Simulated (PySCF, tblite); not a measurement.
# BH₃: Lewis adducts, part 2 of 4

tblite 0.8.0 and PySCF 2.14.0. Atoms count from 0. Earlier steps stand in the parts before.

## 14. Optimising the geometry at PBE0-D3(BJ)/ma-def2-SVP

This step treats BH₄−, `[BH4-]`.

Job settings and geometry (Å):

```
{"job": {"xc": "PBE0", "basis": "ma-def2-SVP", "d3": "d3bj", "grid": 1, "kind": "geom"}, "charge": -1, "multiplicity": 1}
B      0.018191    -0.021755     0.223546
H     -0.150562     1.137957    -0.145918
H     -0.898199    -0.723450    -0.197964
H      1.088490    -0.439119    -0.212896
H      0.033581    -0.063036     1.451242
```

Output:

```text
step   0  E = -27.18601925  max force = 0.009308
step   1  E = -27.18682538  max force = 0.000767
step   2  E = -27.18683122  max force = 0.000038
optimisation converged
```

Wall time 0.7 s (1 thread of Intel Xeon Platinum 8488C, shared host).

The steps of the relaxation:

| step | energy from step 0 (eV) | largest force component (eV/Å) |
| --- | --- | --- |
| 0 | 0.0000 | 0.4786 |
| 1 | -0.0219 | 0.0394 |
| 2 | -0.0221 | 0.0020 |

Close pairs (by a distance rule), those that changed most:

| bond | before (Å) | after (Å) | change (Å) |
| --- | --- | --- | --- |
| B0–H4 | 1.228 | 1.253 | +0.024 |
| B0–H2 | 1.229 | 1.253 | +0.024 |
| B0–H1 | 1.229 | 1.253 | +0.024 |
| B0–H3 | 1.229 | 1.253 | +0.024 |

The final coordinates are the input of the step that follows.

| at the end point | value |
| --- | --- |
| point group (found at 0.08 Å tolerance) | Td |
| rotational constants (GHz, main isotopes) | 119.9, 119.9, 119.9 |

## 15. Single point (BH4−, [BH4-], multiplicity 1): wB97X-D3(BJ)/ma-def2-TZVP

Geometry: PBE0-D3(BJ)/ma-def2-SVP.

Job settings and geometry (Å):

```
{"job": {"kind": "sp", "xc": "wB97X", "basis": "ma-def2-TZVP", "d3": "d3bj", "grid": 2}, "charge": -1, "multiplicity": 1}
B      0.018087    -0.021924     0.223732
H     -0.153657     1.160289    -0.152781
H     -0.916194    -0.736922    -0.206135
H      1.108631    -0.447737    -0.221533
H      0.033480    -0.063402     1.475496
```

Output:

```text
coarse grid: 3568 points
cycle   1  E = -27.2614498893  dE = -3.270e-01  |g| = 2.759e-01  |ddm| = 1.172e+00
cycle   2  E = -27.2909225145  dE = -2.947e-02  |g| = 1.493e-01  |ddm| = 4.644e-01
cycle   3  E = -27.2979681303  dE = -7.046e-03  |g| = 1.186e-02  |ddm| = 1.106e-01
cycle   4  E = -27.2980576093  dE = -8.948e-05  |g| = 2.052e-03  |ddm| = 2.507e-02
cycle   5  E = -27.2980607192  dE = -3.110e-06  |g| = 2.798e-04  |ddm| = 4.662e-03
final grid: 32696 points
cycle   6  E = -27.2964759734  dE = -5.545e-06  |g| = 1.332e-03  |ddm| = 7.432e-03
cycle   7  E = -27.2964763439  dE = -3.705e-07  |g| = 6.489e-04  |ddm| = 1.678e-03
cycle   8  E = -27.2964764724  dE = -1.284e-07  |g| = 5.682e-05  |ddm| = 4.721e-04
cycle   9  E = -27.2964764748  dE = -2.407e-09  |g| = 1.374e-05  |ddm| = 1.843e-04
converged SCF energy = -27.2964764748
```

It took 0.99 s on 1 thread of Intel Xeon Platinum 8488C, shared host.

## 16. Geometry optimisation with GFN2-xTB

This step treats BH₃F−, `[BH3-]F`.

Job settings and geometry (Å):

```
{"job": {"kind": "relax", "xc": "GFN2-xTB", "basis": "xTB"}, "charge": -1, "multiplicity": 1}
B      0.021300    -0.003800    -0.016900
H     -0.163800     1.206900    -0.047000
H     -0.934300    -0.740200    -0.012900
H      1.117300    -0.444100    -0.015300
F      0.061700    -0.155500     1.471000
```

Output:

```text
step      E/eV     max force
  0    -209.69970    3.116
  1    -210.04103    2.640
  2    -210.65128    0.783
  3    -210.67566    0.652
  4    -210.71665    0.304
  5    -210.71930    0.191
  6    -210.72102    0.066
  7    -210.72128    0.047
  8    -210.72141    0.037
  9    -210.72151    0.036
 10    -210.72160    0.025
 11    -210.72163    0.010
 12    -210.72164    0.006
```

Hardware: 1 thread of Intel Xeon Platinum 8488C, shared host.

Relaxation path:

| step | energy from step 0 (eV) | largest force (eV/Å) |
| --- | --- | --- |
| 0 | 0.0000 | 3.1162 |
| 1 | -0.3413 | 2.6396 |
| 2 | -0.9516 | 0.7829 |
| 3 | -0.9760 | 0.6521 |
| 4 | -1.0169 | 0.3041 |
| 5 | -1.0196 | 0.1914 |
| 6 | -1.0213 | 0.0655 |
| 7 | -1.0216 | 0.0470 |
| 8 | -1.0217 | 0.0368 |
| 9 | -1.0218 | 0.0358 |
| 10 | -1.0219 | 0.0250 |
| 11 | -1.0219 | 0.0102 |
| 12 | -1.0219 | 0.0057 |

Distances of close pairs at the start and the end, largest changes first:

| bond | before (Å) | after (Å) | change (Å) |
| --- | --- | --- | --- |
| B0–F4 | 1.496 | 1.446 | -0.050 |
| B0–H3 | 1.181 | 1.227 | +0.046 |
| B0–H2 | 1.206 | 1.227 | +0.021 |
| B0–H1 | 1.225 | 1.227 | +0.002 |

The end geometry stands in the next job.

## 17. Harmonic vibrations with GFN2-xTB

Job settings and geometry (Å):

```
{"job": {"kind": "ir", "xc": "GFN2-xTB", "basis": "xTB"}, "charge": -1, "multiplicity": 1}
B      0.019500    -0.024651     0.219112
H     -0.151188     1.144293    -0.114341
H     -0.902756    -0.726433    -0.184954
H      1.093388    -0.440289    -0.204469
F      0.043175    -0.089635     1.663522
```

Output:

```text
mode    cm-1     km/mol
  1     761.5     86.59
  2     953.1    119.48
  3     953.5    119.67
  4    1186.1    411.52
  5    1245.8    171.78
  6    1245.9    171.26
  7    2072.3    713.93
  8    2074.9    713.42
  9    2209.7    177.03
ZPE 75.980  H(298)-E 86.487  G(298)-E 19.227 kJ/mol  S 225.59 J/(mol K)
```

Hardware: 1 thread of Intel Xeon Platinum 8488C, shared host.

The strongest bands and the atoms that carry them (share of the mass-weighted mode):

| cm⁻¹ | km/mol | atoms |
| --- | --- | --- |
| 953 | 119.5 | H1 48 %, B0 18 %, H3 16 %, H2 12 % |
| 954 | 119.7 | H2 39 %, H3 35 %, B0 18 % |
| 1186 | 411.5 | H2 28 %, H1 28 %, H3 28 %, B0 15 % |
| 1246 | 171.8 | H3 48 %, H2 34 % |
| 1246 | 171.3 | H1 52 %, H2 27 %, H3 13 % |
| 2072 | 713.9 | H1 54 %, H2 35 % |
| 2075 | 713.4 | H3 58 %, H2 26 % |
| 2210 | 177.0 | H3 34 %, H2 33 %, H1 32 % |

## 18. Optimising the geometry at PBE0-D3(BJ)/ma-def2-SVP

This step treats BH₃F−, `[BH3-]F`.

Job settings and geometry (Å):

```
{"job": {"xc": "PBE0", "basis": "ma-def2-SVP", "d3": "d3bj", "grid": 1, "kind": "geom"}, "charge": -1, "multiplicity": 1}
B      0.019500    -0.024651     0.219112
H     -0.151188     1.144293    -0.114341
H     -0.902756    -0.726433    -0.184954
H      1.093388    -0.440289    -0.204469
F      0.043175    -0.089635     1.663522
```

Output:

```text
step   0  E = -126.32724055  max force = 0.013537
step   1  E = -126.32869317  max force = 0.001532
step   2  E = -126.32870782  max force = 0.000123
optimisation converged
```

Run time: 1.3 s. Hardware: 1 thread of Intel Xeon Platinum 8488C, shared host.

Step by step:

| step | energy from step 0 (eV) | largest force component (eV/Å) |
| --- | --- | --- |
| 0 | 0.0000 | 0.6961 |
| 1 | -0.0395 | 0.0788 |
| 2 | -0.0399 | 0.0063 |

Distances of close pairs at the start and the end, largest changes first:

| bond | before (Å) | after (Å) | change (Å) |
| --- | --- | --- | --- |
| B0–H3 | 1.227 | 1.258 | +0.031 |
| B0–H2 | 1.227 | 1.258 | +0.030 |
| B0–H1 | 1.227 | 1.258 | +0.030 |
| B0–F4 | 1.446 | 1.463 | +0.017 |

The final coordinates are the input of the step that follows.

| at the end point | value |
| --- | --- |
| point group (found at 0.08 Å tolerance) | C3v |
| rotational constants (GHz, main isotopes) | 119.3, 22.918, 22.918 |

## 19. Single point (BH3F−, [BH3-]F, multiplicity 1): wB97X-D3(BJ)/ma-def2-TZVP

Geometry: PBE0-D3(BJ)/ma-def2-SVP.

Job settings and geometry (Å):

```
{"job": {"kind": "sp", "xc": "wB97X", "basis": "ma-def2-TZVP", "d3": "d3bj", "grid": 2}, "charge": -1, "multiplicity": 1}
B      0.020181    -0.026072     0.239414
H     -0.153345     1.162106    -0.134592
H     -0.917640    -0.739171    -0.200832
H      1.111783    -0.448993    -0.220309
F      0.042589    -0.085561     1.701007
```

Output:

```text
coarse grid: 4032 points
cycle   1  E = -126.5814761318  dE = -2.299e-01  |g| = 5.672e-01  |ddm| = 1.246e+00
cycle   2  E = -126.5819369922  dE = -4.609e-04  |g| = 6.960e-01  |ddm| = 6.301e-01
cycle   3  E = -126.6471059073  dE = -6.517e-02  |g| = 3.338e-02  |ddm| = 2.507e-01
cycle   4  E = -126.6474857637  dE = -3.799e-04  |g| = 1.235e-02  |ddm| = 4.386e-02
cycle   5  E = -126.6475396503  dE = -5.389e-05  |g| = 2.814e-03  |ddm| = 1.474e-02
cycle   6  E = -126.6475426974  dE = -3.047e-06  |g| = 6.107e-04  |ddm| = 4.636e-03
final grid: 38928 points
cycle   7  E = -126.6473982695  dE = -3.323e-05  |g| = 6.543e-03  |ddm| = 1.570e-02
cycle   8  E = -126.6473974930  dE =  7.765e-07  |g| = 7.110e-03  |ddm| = 5.062e-03
cycle   9  E = -126.6474039426  dE = -6.450e-06  |g| = 3.018e-04  |ddm| = 2.439e-03
cycle  10  E = -126.6474039698  dE = -2.725e-08  |g| = 1.071e-04  |ddm| = 3.292e-04
cycle  11  E = -126.6474039742  dE = -4.380e-09  |g| = 1.875e-05  |ddm| = 1.380e-04
converged SCF energy = -126.6474039742
```

It took 1 s on 1 thread of Intel Xeon Platinum 8488C, shared host.

## 20. Geometry optimisation with GFN2-xTB

This step treats C₂H₉BO, `[BH3-][O+](C)C`.

Job settings and geometry (Å):

```
{"job": {"kind": "relax", "xc": "GFN2-xTB", "basis": "xTB"}, "charge": 0, "multiplicity": 1}
B      0.021300    -0.003800    -0.016900
H     -0.163800     1.206900    -0.047000
H     -0.934300    -0.740200    -0.012900
H      1.117300    -0.444100    -0.015300
O      0.065500    -0.165400     1.564900
C      1.234500    -0.444200     2.237400
C     -1.045900    -0.034000     2.370800
H      2.069900    -0.512900     1.516500
H      1.507800     0.351900     2.967600
H      1.167800    -1.401000     2.808300
H     -1.250300    -0.977400     2.938800
H     -1.925600     0.170400     1.747900
H     -0.938600     0.786600     3.129900
```

Output:

```text
step      E/eV     max force
  0    -384.06056    2.071
  1    -384.31540    1.792
  2    -384.65098    1.087
  3    -384.75210    0.791
  4    -384.84298    0.827
  5    -384.87220    0.796
  6    -384.90085    0.568
  7    -384.91983    0.324
  8    -384.93497    0.234
  9    -384.94063    0.169
 10    -384.94289    0.104
 11    -384.94420    0.077
 12    -384.94507    0.078
 13    -384.94603    0.095
 14    -384.94746    0.113
 15    -384.94923    0.114
 16    -384.95072    0.088
 17    -384.95150    0.051
 18    -384.95185    0.039
 19    -384.95213    0.040
 20    -384.95239    0.036
 21    -384.95262    0.040
 22    -384.95283    0.042
 23    -384.95302    0.044
 24    -384.95321    0.039
 25    -384.95344    0.044
 26    -384.95394    0.064
 27    -384.95556    0.141
 28    -384.95006    0.373
 29    -384.95947    0.225
 30    -384.96312    0.253
 31    -384.94776    0.270
 32    -384.95075    0.141
 33    -384.95135    0.062
 34    -384.94998    0.220
 35    -384.94766    0.425
 36    -384.90845    0.741
 37    -384.94869    0.345
 38    -384.94998    0.303
 39    -384.95214    0.126
 40    -384.95251    0.156
 41    -384.96497    0.609
 42    -384.95116    0.154
 43    -384.95178    0.113
 44    -384.95452    0.304
 45    -384.95179    0.025
 46    -384.95182    0.021
 47    -384.94420    0.387
 48    -384.95156    0.062
 49    -384.95089    0.131
 50    -384.95192    0.018
 51    -384.95190    0.017
 52    -384.91749    0.593
 53    -384.95195    0.016
 54    -384.95191    0.017
 55    -384.96121    0.458
 56    -384.88666    1.015
 57    -384.96357    0.454
 58    -384.96584    0.449
 59    -385.01246    0.424
 60    -385.03155    0.417
 61    -385.04776    0.526
 62    -385.05830    0.459
 63    -385.09470    0.385
 64    -385.09979    0.224
 65    -385.10400    0.185
 66    -385.10620    0.185
 67    -385.10988    0.144
 68    -385.11264    0.101
 69    -385.11483    0.120
 70    -385.11760    0.161
 71    -385.12239    0.220
 72    -385.12943    0.243
 73    -385.13678    0.278
 74    -385.14276    0.240
 75    -385.14722    0.244
 76    -385.15042    0.185
 77    -385.15316    0.147
 78    -385.15514    0.115
 79    -385.15658    0.123
 80    -385.15766    0.088
 81    -385.15904    0.080
 82    -385.16085    0.115
 83    -385.16356    0.178
 84    -385.16629    0.164
 85    -385.16841    0.117
 86    -385.16977    0.077
 87    -385.17052    0.084
 88    -385.17113    0.080
 89    -385.17161    0.041
 90    -385.17185    0.030
 91    -385.17194    0.024
 92    -385.17204    0.018
 93    -385.17211    0.015
 94    -385.17215    0.011
 95    -385.17216    0.009
```

Relaxation path: (not every step is listed) (the energy doesn't fall at every step)

| step | energy from step 0 (eV) | largest force (eV/Å) |
| --- | --- | --- |
| 0 | 0.0000 | 2.0707 |
| 1 | -0.2548 | 1.7918 |
| 2 | -0.5904 | 1.0870 |
| 3 | -0.6915 | 0.7908 |
| 4 | -0.7824 | 0.8270 |
| 5 | -0.8116 | 0.7959 |
| 6 | -0.8403 | 0.5678 |
| 7 | -0.8593 | 0.3243 |
| 8 | -0.8744 | 0.2337 |
| 16 | -0.8902 | 0.0878 |
| 24 | -0.8927 | 0.0388 |
| 32 | -0.8902 | 0.1406 |
| 40 | -0.8920 | 0.1556 |
| 48 | -0.8910 | 0.0624 |
| 56 | -0.8261 | 1.0145 |
| 64 | -1.0392 | 0.2243 |
| 72 | -1.0689 | 0.2435 |
| 80 | -1.0971 | 0.0877 |
| 88 | -1.1106 | 0.0797 |
| 90 | -1.1113 | 0.0296 |
| 91 | -1.1114 | 0.0242 |
| 92 | -1.1115 | 0.0184 |
| 93 | -1.1115 | 0.0150 |
| 94 | -1.1116 | 0.0114 |
| 95 | -1.1116 | 0.0087 |

Distances of close pairs at the start and the end, largest changes first:

| bond | before (Å) | after (Å) | change (Å) |
| --- | --- | --- | --- |
| B0–O4 | 1.591 | 1.660 | +0.069 |
| O4–C5 | 1.377 | 1.414 | +0.036 |
| O4–C6 | 1.379 | 1.414 | +0.035 |
| B0–H1 | 1.225 | 1.192 | -0.033 |
| C6–H12 | 1.123 | 1.095 | -0.028 |
| C6–H10 | 1.120 | 1.094 | -0.026 |
| C5–H9 | 1.116 | 1.094 | -0.022 |
| B0–H2 | 1.206 | 1.185 | -0.021 |

The final coordinates are the input of the step that follows.

## 21. Harmonic vibrations with GFN2-xTB

Job settings and geometry (Å):

```
{"job": {"kind": "ir", "xc": "GFN2-xTB", "basis": "xTB"}, "charge": 0, "multiplicity": 1}
B      0.043338     0.112637     0.136859
H      0.178184     1.274873     0.366999
H     -1.003273    -0.162509    -0.346327
H      0.968460    -0.376544    -0.419945
O      0.011526    -0.645384     1.612981
C      1.239818    -0.497894     2.297037
C     -1.082380    -0.207510     2.394258
H      2.019132    -0.888181     1.646690
H      1.450240     0.554287     2.513572
H      1.214681    -1.068255     3.230488
H     -1.128197    -0.786455     3.321718
H     -1.982612    -0.375289     1.807728
H     -1.003370     0.859115     2.628095
```

Output:

```text
mode    cm-1     km/mol
  1     169.1      0.66
  2     214.2      1.56
  3     218.6      1.27
  4     328.0      2.40
  5     337.6      7.56
  6     400.9      7.64
  7     489.0     53.78
  8     873.3     17.60
  9     889.6     45.97
 10     941.7     68.50
 11    1054.2     16.23
 12    1101.5      6.03
 13    1135.0    210.37
 14    1146.0     44.87
 15    1161.1     10.63
 16    1208.8      3.61
 17    1240.6     41.44
 18    1249.5     35.02
 19    1396.0      0.82
 20    1407.7      1.21
 21    1452.2      3.34
 22    1461.8     10.09
 23    1466.6      5.38
 24    1474.6     17.07
 25    2438.9    242.70
 26    2508.0    254.81
 27    2512.5    153.55
 28    2947.2     33.10
 29    2948.8     24.48
 30    2958.3     11.44
 31    2961.0     58.54
 32    3046.9      0.85
 33    3047.8      8.98
ZPE 288.221  H(298)-E 306.919  G(298)-E 214.536 kJ/mol  S 309.85 J/(mol K)
```

The strongest bands and the atoms that carry them (share of the mass-weighted mode):

| cm⁻¹ | km/mol | atoms |
| --- | --- | --- |
| 489 | 53.8 | O4 33 %, B0 29 % |
| 890 | 46.0 | H1 44 %, H2 16 %, H3 15 %, B0 15 % |
| 942 | 68.5 | C6 25 %, C5 24 %, O4 24 %, H11 11 % |
| 1135 | 210.4 | H1 32 %, H3 26 %, H2 26 %, B0 10 % |
| 2439 | 242.7 | H1 92 % |
| 2508 | 254.8 | H3 71 %, H2 20 % |
| 2512 | 153.6 | H2 73 %, H3 22 % |
| 2961 | 58.5 | H9 55 %, H10 23 %, H8 12 % |

## 22. Geometry optimisation at PBE0-D3(BJ)/ma-def2-SVP

This step treats C₂H₉BO, `[BH3-][O+](C)C`.

Settings changed since step 21:

```diff
@@ -1,2 +1,2 @@
-{"job": {"kind": "ir", "xc": "GFN2-xTB", "basis": "xTB"}, "charge": 0, "multiplicity": 1}
+{"job": {"xc": "PBE0", "basis": "ma-def2-SVP", "d3": "d3bj", "grid": 1, "kind": "geom"}, "charge": 0, "multiplicity": 1}
 B      0.043338     0.112637     0.136859
```

Output:

```text
step   0  E = -181.30840178  max force = 0.014637
step   1  E = -181.31109414  max force = 0.003348
step   2  E = -181.31115476  max force = 0.000928
step   3  E = -181.31116210  max force = 0.000440
optimisation converged
```

Run time: 14 s. Hardware: 1 thread of Intel Xeon Platinum 8488C, shared host.

Step by step:

| step | energy from step 0 (eV) | largest force component (eV/Å) |
| --- | --- | --- |
| 0 | 0.0000 | 0.7527 |
| 1 | -0.0733 | 0.1722 |
| 2 | -0.0749 | 0.0477 |
| 3 | -0.0751 | 0.0226 |

Close pairs (by a distance rule), those that changed most:

| bond | before (Å) | after (Å) | change (Å) |
| --- | --- | --- | --- |
| B0–H1 | 1.192 | 1.227 | +0.034 |
| B0–H2 | 1.185 | 1.219 | +0.034 |
| B0–H3 | 1.185 | 1.219 | +0.034 |
| B0–O4 | 1.660 | 1.641 | -0.019 |
| O4–C5 | 1.414 | 1.422 | +0.008 |
| O4–C6 | 1.414 | 1.422 | +0.008 |
| C5–H8 | 1.095 | 1.102 | +0.008 |
| C6–H11 | 1.087 | 1.095 | +0.008 |

The next job starts from the end point, and lists it.

| at the end point | value |
| --- | --- |
| point group (found at 0.08 Å tolerance) | Cs |
| rotational constants (GHz, main isotopes) | 8.796, 7.941, 4.719 |
| dipole moment (D) | 4.83 |

## 23. Single point (C₂H₉BO): wB97X-D3(BJ)/ma-def2-TZVP

Geometry: PBE0-D3(BJ)/ma-def2-SVP.

Job settings and geometry (Å):

```
{"job": {"kind": "sp", "xc": "wB97X", "basis": "ma-def2-TZVP", "d3": "d3bj", "grid": 2}, "charge": 0, "multiplicity": 1}
B      0.053138     0.103380     0.121198
H      0.200200     1.299905     0.348948
H     -1.032668    -0.191746    -0.347934
H      1.009648    -0.430174    -0.413974
O      0.021086    -0.578225     1.613760
C      1.255654    -0.485855     2.312900
C     -1.106125    -0.197313     2.392238
H      2.029084    -0.878374     1.644484
H      1.474235     0.566852     2.556199
H      1.195000    -1.090740     3.229337
H     -1.135767    -0.810259     3.304844
H     -1.993285    -0.381493     1.777347
H     -1.045708     0.873816     2.645550
```

Output:

```text
coarse grid: 9928 points
cycle   1  E = -181.7893799179  dE =  2.774e-01  |g| = 3.889e-01  |ddm| = 2.173e+00
cycle   2  E = -181.8106188747  dE = -2.124e-02  |g| = 3.108e-01  |ddm| = 4.859e-01
cycle   3  E = -181.8265070236  dE = -1.589e-02  |g| = 6.419e-02  |ddm| = 1.761e-01
cycle   4  E = -181.8271978426  dE = -6.908e-04  |g| = 2.274e-02  |ddm| = 4.857e-02
cycle   5  E = -181.8273094240  dE = -1.116e-04  |g| = 2.787e-03  |ddm| = 2.339e-02
cycle   6  E = -181.8273121925  dE = -2.768e-06  |g| = 6.063e-04  |ddm| = 6.014e-03
final grid: 93184 points
cycle   7  E = -181.8220459485  dE = -4.885e-05  |g| = 7.107e-03  |ddm| = 3.701e-02
cycle   8  E = -181.8220452582  dE =  6.903e-07  |g| = 7.518e-03  |ddm| = 6.742e-03
cycle   9  E = -181.8220538222  dE = -8.564e-06  |g| = 4.794e-04  |ddm| = 3.304e-03
cycle  10  E = -181.8220538712  dE = -4.898e-08  |g| = 1.456e-04  |ddm| = 6.257e-04
cycle  11  E = -181.8220538770  dE = -5.823e-09  |g| = 2.422e-05  |ddm| = 2.004e-04
converged SCF energy = -181.8220538770
```

It took 7.3 s on 1 thread of Intel Xeon Platinum 8488C, shared host; peak memory 0.89 GiB.

## 24. Single point (C2H6O): wB97X-D3(BJ)/ma-def2-TZVP

Geometry: PBE0-D3(BJ)/ma-def2-SVP.

Job settings and geometry (Å):

```
{"job": {"kind": "sp", "xc": "wB97X", "basis": "ma-def2-TZVP", "d3": "d3bj", "grid": 2}, "charge": 0, "multiplicity": 1}
O      0.086239    -0.181106    -0.748192
C      1.147021    -0.197310     0.156163
C     -1.130431     0.177344    -0.169057
H      2.052676    -0.492135    -0.391509
H      1.316517     0.799776     0.609360
H      0.977625    -0.923117     0.976418
H     -1.427723    -0.527988     0.632522
H     -1.898264     0.158668    -0.954643
H     -1.094558     1.195966     0.266221
```

Output:

```text
coarse grid: 6984 points
cycle   1  E = -155.0992906900  dE =  2.271e-01  |g| = 5.255e-01  |ddm| = 1.831e+00
cycle   2  E = -155.0968252272  dE =  2.465e-03  |g| = 5.750e-01  |ddm| = 5.563e-01
cycle   3  E = -155.1502600940  dE = -5.343e-02  |g| = 3.256e-02  |ddm| = 2.591e-01
cycle   4  E = -155.1504666801  dE = -2.066e-04  |g| = 9.376e-03  |ddm| = 3.075e-02
cycle   5  E = -155.1504879056  dE = -2.123e-05  |g| = 2.863e-03  |ddm| = 1.098e-02
cycle   6  E = -155.1504899927  dE = -2.087e-06  |g| = 4.022e-04  |ddm| = 3.117e-03
final grid: 65856 points
cycle   7  E = -155.1466293744  dE = -3.096e-05  |g| = 5.185e-03  |ddm| = 2.288e-02
cycle   8  E = -155.1466290942  dE =  2.803e-07  |g| = 5.435e-03  |ddm| = 4.545e-03
cycle   9  E = -155.1466336391  dE = -4.545e-06  |g| = 3.292e-04  |ddm| = 2.256e-03
cycle  10  E = -155.1466336599  dE = -2.085e-08  |g| = 1.412e-04  |ddm| = 3.294e-04
cycle  11  E = -155.1466336650  dE = -5.069e-09  |g| = 1.858e-05  |ddm| = 1.197e-04
converged SCF energy = -155.1466336650
```

Wall time 2.9 s (1 thread of Intel Xeon Platinum 8488C, shared host).

[end of part 2 of 4]
